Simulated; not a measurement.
# IrO3: the cost of one run

Program: an electronic-structure code. Level of theory: DFT PBE, scalar-relativistic, plane waves, PAW. These are calculated values, not measurements.

18 further runs of the same task are left out: 18 set aside as unsound or not needed. Runs told in other sessions of the task aren't counted.

### Step 1. Starting point

The structure is cubic, space group Pm-3m (No. 221). The conventional cell has a = 3.775 Å, b = 3.775 Å, c = 3.775 Å, α = 90.00°, β = 90.00°, γ = 90.00°. Ir (site symmetry m-3m) has 6 O at 1.89 Å in its first shell of neighbours. Around O (site symmetry 4/mmm) lie 2 Ir at 1.89 Å.

As a file:

```
CELL_PARAMETERS angstrom
3.77454 0.00000 0.00000
0.00000 3.77454 0.00000
0.00000 0.00000 3.77454
ATOMIC_POSITIONS crystal
Ir 0.50000 0.50000 0.50000
O 0.50000 0.50000 0.00000
O 0.00000 0.50000 0.50000
O 0.50000 0.00000 0.50000
```

It goes back to an entry of the Materials Project, which need not be the stable form.

It is the result of an earlier relaxation at this level (volume 13.44 Å³/atom; gap on the mesh: none (metal)).

### Step 2. What is varied

The energy is mapped over volume and the cell's shape.

The axes are (1) volume per atom: 7 values from 12.37 to 14.52 Å³; (2) c/a of the conventional cell: 7 values from 0.923 to 1.083.

Nothing else is relaxed (symmetry fixes all fractional coordinates). Energies count from the relaxed crystal. Points are written as (first, second).

### Step 3. Point (12.37 Å³, 1.055)

Input file input.yaml:

```yaml
crystal:
  lattice:
    - [3.6062937248, 0.0, 0.0]
    - [0.0, 3.6062937248, 0.0]
    - [0.0, 0.0, 3.8042792503]
  atoms:
    - { symbol: Ir, position: [0.5, 0.5, 0.5] }
    - { symbol: O, position: [0.5, 0.5, 0.0] }
    - { symbol: O, position: [0.0, 0.5, 0.5] }
    - { symbol: O, position: [0.5, 0.0, 0.5] }
basis:
  ecutwfc: 520.0
kpoints:
  mp_grid: { grid: [12, 12, 12] }
hamiltonian:
  xc: pbe
  pseudopotentials: { kind: paw, paw: { folder: soft_1 } }
scf:
  occupations: { method: gaussian, width: 0.15 }
output:
  forces: true
  stress: true
  eigenvalues: true
  write_density: true
  write_potential: true
  elf: true
  volumetric_format: npy
```

Launch:

```
> dft run input.yaml --threads 2 --pin off --max-ram 4096MiB --backend cpu --events-out ev --progress --plain --runs-dir out
```

What time and memory should one allow on 2 threads of Arm Neoverse N1, shared host?

About 21 s, with a peak of 0.48 GiB.
